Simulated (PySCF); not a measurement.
# CoF4−: ligand-field states, part 3 of 3

PySCF 2.14.0. Atoms count from 0.

## 8. Ligand-field states: state-averaged CASSCF (angle to the S4 axis at 80°) in water

The job: settings as JSON, then the geometry in Å.

```
{"job": {"kind": "lf", "basis": {"metal": "x2c-TZVPall", "ligand": "x2c-SVPall"}, "nevpt": true, "solvent": "water", "reuse": true}, "charge": -1, "metal": "Co", "open_shell": "d6"}
Co     0.000000     0.000000     0.000000
F      1.246492     1.246492     0.310830
F     -1.246492    -1.246492     0.310830
F     -1.246492     1.246492    -0.310830
F      1.246492    -1.246492    -0.310830
```

Level: state-averaged CASSCF of the metal d shell, SC-NEVPT2 on the averaged canonical orbitals, state-interaction spin-orbit coupling.

The program printed:

```text
basis functions 104, electrons 64, active (6e, 5o)
start from the orbitals of the previous structure
stage 1: DIIS on the effective Fock matrix, level shift 0.30
cycle   1  E = -1788.6078743564  dE = -1.789e+03  max|g| = 1.766e+00
cycle   2  E = -1789.5689849539  dE = -9.611e-01  max|g| = 3.332e-01
cycle   3  E = -1789.6554883874  dE = -8.650e-02  max|g| = 1.034e-01
cycle   4  E = -1789.7075071048  dE = -5.202e-02  max|g| = 6.520e-02
cycle   5  E = -1789.6812019219  dE =  2.631e-02  max|g| = 1.302e-01
cycle   6  E = -1789.5346698800  dE =  1.465e-01  max|g| = 2.938e-01
cycle   7  E = -1789.2749820967  dE =  2.597e-01  max|g| = 4.200e-01
cycle   8  E = -1788.7659116505  dE =  5.091e-01  max|g| = 7.200e-01
cycle   9  E = -1787.9905971835  dE =  7.753e-01  max|g| = 1.176e+00
cycle  10  E = -1787.2373980543  dE =  7.532e-01  max|g| = 1.475e+00
cycle  11  E = -1786.7150437078  dE =  5.224e-01  max|g| = 1.822e+00
cycle  12  E = -1786.1905865681  dE =  5.245e-01  max|g| = 2.117e+00
cycle  13  E = -1785.6356180040  dE =  5.550e-01  max|g| = 2.370e+00
cycle  14  E = -1785.3203004729  dE =  3.153e-01  max|g| = 2.485e+00
cycle  15  E = -1785.1600065178  dE =  1.603e-01  max|g| = 2.501e+00
stage 2: quasi-Newton rotations from the point of smallest gradient
cycle  17  E = -1789.7172500009  dE = -9.743e-03  max|g| = 2.434e-02
cycle  18  E = -1789.7178242882  dE = -5.743e-04  max|g| = 4.168e-02
cycle  19  E = -1789.7185401982  dE = -7.159e-04  max|g| = 2.165e-03
cycle  20  E = -1789.7185465608  dE = -6.363e-06  max|g| = 1.031e-03
cycle  21  E = -1789.7185478160  dE = -1.255e-06  max|g| = 2.486e-04
cycle  22  E = -1789.7185479167  dE = -1.008e-07  max|g| = 7.677e-05
cycle  23  E = -1789.7185479256  dE = -8.866e-09  max|g| = 1.243e-05
cycle  24  E = -1789.7185479260  dE = -3.806e-10  max|g| = 5.164e-06
converged average energy = -1789.7185479260

 mult deg   label        CASSCF/cm-1   NEVPT2/cm-1
   5   1   5A1                 0.0           0.0
   3   1   3A2             11353.9        3594.2
   5   2   5E               2458.3        4026.2
   3   2   3E              12355.9        5780.6
   5   1   5B1              6911.2        8474.2
   3   1   3B1             15115.9        9063.9
   3   2   3E              20506.4       15302.2
   1   1   1B2             24259.0       16805.2
   1   1   1B1             25507.2       17354.5
   1   2   1E              24856.0       18715.0
   1   1   1A1             25089.5       20018.3
   3   1   3A1             24303.6       22883.7
   1   1   1A1             31932.1       24895.0
   3   1   3B2             27078.5       25936.6
   1   2   1E              32484.8       26176.9
   1   1   1B1             32653.2       26276.7
   3   1   3B1             28273.2       26958.4
   3   2   3E              28465.7       27125.8
   3   2   3E              29401.6       27454.3
   3   2   3E              27846.2       27883.4
   5   1   5B2             21705.8       28344.6
   3   1   3A1             30954.8       28594.8
   3   1   3A2             28239.2       28775.4
   3   1   3B2             30835.4       29377.0
   3   1   3A2             31916.2       31106.2
   3   2   3E              34480.4       32524.2
   3   1   3B1             34262.8       33264.2
   3   2   3E              36303.3       34757.4
   1   1   1B2             36803.9       35052.4
   1   1   1B1             39249.0       35585.8
   1   1   1A1             39220.0       35630.6
   3   1   3A1             37826.0       36771.3
   1   2   1E              37914.8       37860.2
   3   1   3B1             41416.3       38901.3
   1   1   1A2             38420.0       39015.8
   1   2   1E              44705.9       41618.6
   1   1   1A2             44262.6       43401.1
   1   2   1E              48324.2       44008.4
   3   1   3A2             42177.7       44876.6
   1   1   1B2             48162.2       45421.3
   3   1   3A2             44295.6       46248.4
   1   1   1A1             51059.1       48495.9
   3   2   3E              45025.3       48611.6
   1   1   1B1             49489.9       48670.9
   1   2   1E              51947.7       48736.5
   3   1   3B2             46355.4       50012.7
   3   2   3E              49163.4       51157.3
   3   1   3B2             53974.5       55672.3
   3   1   3A1             53579.5       56547.8
   1   1   1B1             59232.7       57138.6
   1   1   1B2             56411.1       58156.6
   3   2   3E              64760.8       59120.1
   1   2   1E              55883.9       59410.0
   1   1   1A1             55347.9       60093.3
   1   1   1A1             61644.8       61127.6
   1   1   1A2             65972.9       61937.5
   1   1   1B2             64123.7       62464.6
   1   2   1E              65361.2       63438.4
   3   1   3A2             68857.2       63712.7
   3   1   3B2             69797.9       65486.0

spin-orbit levels / cm-1
      0.00  x1  5A1 0.95
     36.61  x2  5A1 0.96
    144.82  x1  5A1 0.99
    145.31  x1  5A1 0.99
   3681.72  x1  3A2 0.89 3E 0.07
   3721.87  x2  3A2 0.88 3E 0.06 5E 0.03
   3900.05  x2  5E 0.99
   3936.87  x1  5E 0.91 3E 0.07
   3972.04  x1  5E 0.93 3E 0.05
   4103.55  x2  5E 0.91 3E 0.05 3A2 0.03
   4243.50  x1  5E 0.95 3E 0.05
   4309.06  x1  5E 0.94 3E 0.04
   4509.32  x2  5E 0.98
   5801.42  x1  3E 0.89 5E 0.08
   5889.30  x1  3E 0.94 5E 0.05
   6144.76  x2  3E 0.87 5E 0.06 3A2 0.04
   6185.60  x1  3E 0.93 5E 0.05
   6324.76  x1  3E 0.86 3A2 0.07 5E 0.04
   8667.88  x1  5B1 0.98
   8668.78  x1  5B1 0.97
   8687.08  x2  5B1 0.98
   8699.86  x1  5B1 0.99
   9312.38  x2  3B1 0.96
   9356.47  x1  3B1 0.96
  15164.46  x1  3E 0.92 1B1 0.08
  15394.27  x1  3E 0.99
  15498.12  x2  3E 0.99
  15606.63  x1  3E 0.99
  15643.45  x1  3E 0.99
  17023.60  x1  1B2 0.99
```

Run time: 4.5 s. Hardware: 1 thread of Arm Neoverse V2, shared host; peak memory 0.26 GiB.

Key values:

| quantity | value |
| --- | --- |
| spin-orbit constant ζ | 544 cm⁻¹ |

Powder susceptibility:

| T (K) | χT (cm³ K/mol) | μ(eff) |
| --- | --- | --- |
| 2 | 0.267 | 1.46 |
| 20 | 2.270 | 4.26 |
| 100 | 3.293 | 5.13 |
| 300 | 3.422 | 5.23 |

## 9. Ligand-field states: state-averaged CASSCF (angle to the S4 axis at 90°) in water

The job: settings as JSON, then the geometry in Å.

```
{"job": {"kind": "lf", "basis": {"metal": "x2c-TZVPall", "ligand": "x2c-SVPall"}, "nevpt": true, "solvent": "water", "reuse": true}, "charge": -1, "metal": "Co", "open_shell": "d6"}
Co     0.000000     0.000000     0.000000
F      1.265721     1.265721     0.000000
F     -1.265721    -1.265721     0.000000
F     -1.265721     1.265721     0.000000
F      1.265721    -1.265721     0.000000
```

With the program's defaults for keys left out, this is: state-averaged CASSCF of the metal d shell, SC-NEVPT2 on the averaged canonical orbitals, state-interaction spin-orbit coupling.

The program printed:

```text
basis functions 104, electrons 64, active (6e, 5o)
start from the orbitals of the previous structure
stage 1: DIIS on the effective Fock matrix, level shift 0.30
cycle   1  E = -1787.8569672431  dE = -1.788e+03  max|g| = 2.458e+00
cycle   2  E = -1789.3766524915  dE = -1.520e+00  max|g| = 5.002e-01
cycle   3  E = -1789.5730743301  dE = -1.964e-01  max|g| = 5.255e-01
cycle   4  E = -1789.6050892116  dE = -3.201e-02  max|g| = 1.488e-01
cycle   5  E = -1789.6929028319  dE = -8.781e-02  max|g| = 1.372e-01
cycle   6  E = -1789.6594456347  dE =  3.346e-02  max|g| = 1.398e-01
cycle   7  E = -1789.5725375471  dE =  8.691e-02  max|g| = 2.751e-01
cycle   8  E = -1789.4208404366  dE =  1.517e-01  max|g| = 4.120e-01
cycle   9  E = -1789.1647839062  dE =  2.561e-01  max|g| = 5.555e-01
cycle  10  E = -1788.8371217105  dE =  3.277e-01  max|g| = 6.899e-01
cycle  11  E = -1788.7027324365  dE =  1.344e-01  max|g| = 7.292e-01
cycle  12  E = -1788.2884862394  dE =  4.142e-01  max|g| = 9.425e-01
cycle  13  E = -1788.1592785136  dE =  1.292e-01  max|g| = 1.031e+00
cycle  14  E = -1788.4037654673  dE = -2.445e-01  max|g| = 9.011e-01
cycle  15  E = -1788.2325068765  dE =  1.713e-01  max|g| = 1.074e+00
stage 2: quasi-Newton rotations from the point of smallest gradient
cycle  17  E = -1789.6969306053  dE = -4.028e-03  max|g| = 1.646e-01
cycle  18  E = -1789.7083443533  dE = -1.141e-02  max|g| = 1.091e-02
cycle  19  E = -1789.7084688748  dE = -1.245e-04  max|g| = 4.510e-03
cycle  20  E = -1789.7084878812  dE = -1.901e-05  max|g| = 1.289e-03
cycle  21  E = -1789.7084898219  dE = -1.941e-06  max|g| = 3.353e-04
cycle  22  E = -1789.7084900378  dE = -2.159e-07  max|g| = 6.567e-05
cycle  23  E = -1789.7084900502  dE = -1.245e-08  max|g| = 2.593e-05
cycle  24  E = -1789.7084900512  dE = -9.779e-10  max|g| = 6.918e-06
converged average energy = -1789.7084900512

 mult deg   label        CASSCF/cm-1   NEVPT2/cm-1
   5   1   5A1g                0.0           0.0
   3   1   3A2g            10050.0        1794.3
   3   2   3Eg             10366.1        3052.5
   5   2   5Eg              1945.5        3437.3
   3   1   3B2g            12430.4        5244.6
   5   1   5B2g             7739.0        9580.6
   3   2   3Eg             18967.4       12660.2
   1   1   1B1g            23125.7       15199.2
   1   1   1B2g            24440.6       15476.5
   1   2   1Eg             23097.7       16326.7
   1   1   1A1g            22794.4       17039.6
   1   1   1B2g            30543.5       22840.0
   3   1   3A1g            24284.0       22846.1
   1   1   1A1g            30836.4       22880.3
   1   2   1Eg             31202.7       23572.7
   3   1   3B1g            27008.2       26188.5
   3   2   3Eg             27840.5       26731.7
   3   2   3Eg             27389.0       26969.4
   3   1   3B2g            28588.3       27341.3
   3   1   3B1g            29896.1       27746.0
   3   2   3Eg             29630.0       27906.0
   3   1   3A2g            27821.2       28610.2
   3   1   3A1g            31037.9       28713.1
   3   1   3A2g            32146.4       31176.4
   5   1   5B1g            23959.7       31285.5
   3   2   3Eg             34836.1       32490.6
   3   1   3B2g            34951.6       34237.6
   3   2   3Eg             36106.3       34770.5
   1   1   1A1g            38909.4       34890.4
   1   1   1B1g            37038.6       35354.5
   1   1   1B2g            39260.4       36116.0
   1   2   1Eg             37449.6       37332.6
   3   1   3A1g            38669.4       37886.4
   1   1   1A2g            37622.0       38244.7
   3   1   3B2g            41969.2       39767.1
   1   2   1Eg             44041.5       40362.5
   1   1   1B1g            47137.3       43271.4
   1   1   1A2g            44723.5       43792.9
   1   2   1Eg             49157.3       45366.3
   3   1   3A2g            43686.2       46550.8
   3   1   3A2g            45920.7       48323.0
   1   1   1A1g            51180.5       48521.5
   1   2   1Eg             51916.6       48809.0
   1   1   1B2g            50316.1       49232.7
   3   2   3Eg             46584.2       50308.9
   3   1   3B1g            48485.4       52637.7
   3   2   3Eg             51121.4       54194.4
   3   1   3B1g            55931.9       58159.0
   3   2   3Eg             64813.5       59276.4
   1   1   1B2g            60260.0       59277.0
   3   1   3A1g            55959.7       59752.1
   1   1   1B1g            58127.8       60934.6
   1   2   1Eg             57326.9       61482.0
   1   1   1A1g            56885.3       61953.8
   1   1   1A1g            63152.5       62392.4
   1   1   1A2g            67054.8       62915.2
   1   1   1B1g            65846.0       64729.3
   1   2   1Eg             66638.5       65278.8
   3   1   3A2g            70015.2       65565.1
   1   1   1A1g            75846.4       66215.7

spin-orbit levels / cm-1
      0.00  x1  5A1g 0.87 3A2g 0.10
     63.95  x2  5A1g 0.89 3A2g 0.07
    252.11  x1  5A1g 0.98
    254.63  x1  5A1g 0.98
   2009.67  x1  3A2g 0.73 3Eg 0.15 5A1g 0.11
   2061.25  x2  3A2g 0.77 3Eg 0.13 5A1g 0.09
   2723.78  x1  3Eg 0.67 5Eg 0.24 3B2g 0.06
   2951.85  x1  3Eg 0.70 5Eg 0.28
   3083.13  x2  3Eg 0.48 5Eg 0.36 3A2g 0.12
   3219.95  x1  3Eg 0.70 5Eg 0.30
   3411.28  x2  5Eg 0.96
   3427.82  x1  3Eg 0.50 5Eg 0.38 3A2g 0.11
   3886.04  x1  5Eg 0.70 3Eg 0.29
   3907.04  x1  5Eg 0.73 3Eg 0.27
   4044.42  x2  5Eg 0.97
   4158.81  x2  5Eg 0.65 3Eg 0.30 3A2g 0.03
   4162.55  x1  5Eg 0.70 3Eg 0.29
   4284.56  x1  5Eg 0.59 3Eg 0.33 3A2g 0.06
   5694.76  x2  3B2g 0.93 3Eg 0.04
   5742.77  x1  3B2g 0.93 3Eg 0.05
   9858.57  x1  5B2g 0.99
   9858.72  x1  5B2g 0.99
   9896.76  x2  5B2g 0.99
   9908.92  x1  5B2g 0.99
  12689.19  x1  3Eg 0.94 1B2g 0.05
  12893.28  x1  3Eg 0.99
  12995.27  x2  3Eg 0.99
  13104.17  x1  3Eg 0.99
  13141.34  x1  3Eg 0.99
  15541.72  x1  1B1g 0.99
```

Run time: 4.5 s. Hardware: 1 thread of Arm Neoverse V2, shared host; peak memory 0.26 GiB.

Key values:

| quantity | value |
| --- | --- |
| spin-orbit constant ζ | 546 cm⁻¹ |

Powder susceptibility:

| T (K) | χT (cm³ K/mol) | μ(eff) |
| --- | --- | --- |
| 2 | 0.153 | 1.11 |
| 20 | 1.502 | 3.46 |
| 100 | 3.121 | 5.00 |
| 300 | 3.408 | 5.22 |

## 10. Ligand field across the series

From the NEVPT2 states (cm⁻¹; the spread is that of the fitted one-electron ligand-field levels):

| step | setting | ground state | next state | orbital spread | Racah B | ζ | μ(eff), 300 K |
| --- | --- | --- | --- | --- | --- | --- | --- |
| 2 | as given | 5E | 5T2 at 7895 | 7339 | 1020 | 538 | 5.08 |
| 3 | angle to the S4 axis at 45 | 5B1 | 5A1 at 3791 | 11475 | 1037 | 538 | 5.18 |
| 4 | angle to the S4 axis at 50 | 5B1 | 5A1 at 1890 | 9443 | 1024 | 538 | 5.11 |
| 5 | angle to the S4 axis at 60 | 5A1 | 5B1 at 2104 | 11326 | 1030 | 538 | 5.10 |
| 6 | angle to the S4 axis at 65 | 5A1 | 5B1 at 4005 | 15231 | 1054 | 539 | 5.12 |
| 7 | angle to the S4 axis at 72 | 5A1 | 5E at 5194 | 20844 | 1096 | 541 | 5.17 |
| 8 | angle to the S4 axis at 80 | 5A1 | 3A2 at 3594 | 26275 | 1140 | 544 | 5.23 |
| 9 | angle to the S4 axis at 90 | 5A1g | 3A2g at 1794 | 29200 | 1162 | 546 | 5.22 |

## 11. Outcome

This closing draws on all 3 parts.

```
                                                         quantity       value
   spin-orbit constant ζ (step 2, state-averaged CASSCF in water)    538 cm⁻¹
ground multiplicity, μ(eff) at 300 K (step 2, 4 donors at 1.79 Å)  5, 5.08 μB
ground multiplicity, μ(eff) at 300 K (step 3, 4 donors at 1.79 Å)  5, 5.18 μB
ground multiplicity, μ(eff) at 300 K (step 4, 4 donors at 1.79 Å)  5, 5.11 μB
ground multiplicity, μ(eff) at 300 K (step 5, 4 donors at 1.79 Å)  5, 5.10 μB
ground multiplicity, μ(eff) at 300 K (step 6, 4 donors at 1.79 Å)  5, 5.12 μB
ground multiplicity, μ(eff) at 300 K (step 7, 4 donors at 1.79 Å)  5, 5.17 μB
ground multiplicity, μ(eff) at 300 K (step 8, 4 donors at 1.79 Å)  5, 5.23 μB
ground multiplicity, μ(eff) at 300 K (step 9, 4 donors at 1.79 Å)  5, 5.22 μB
```

In step 2, χT goes from 0.46 at 2 K to 3.23 cm³ K/mol at 300 K, as higher levels fill or mix in. The spread of the ligand-field levels runs from 7339 cm⁻¹ (as given) to 29200 cm⁻¹ (angle to the S4 axis at 90); μ(eff) at 300 K: 5.08 to 5.23 μB.
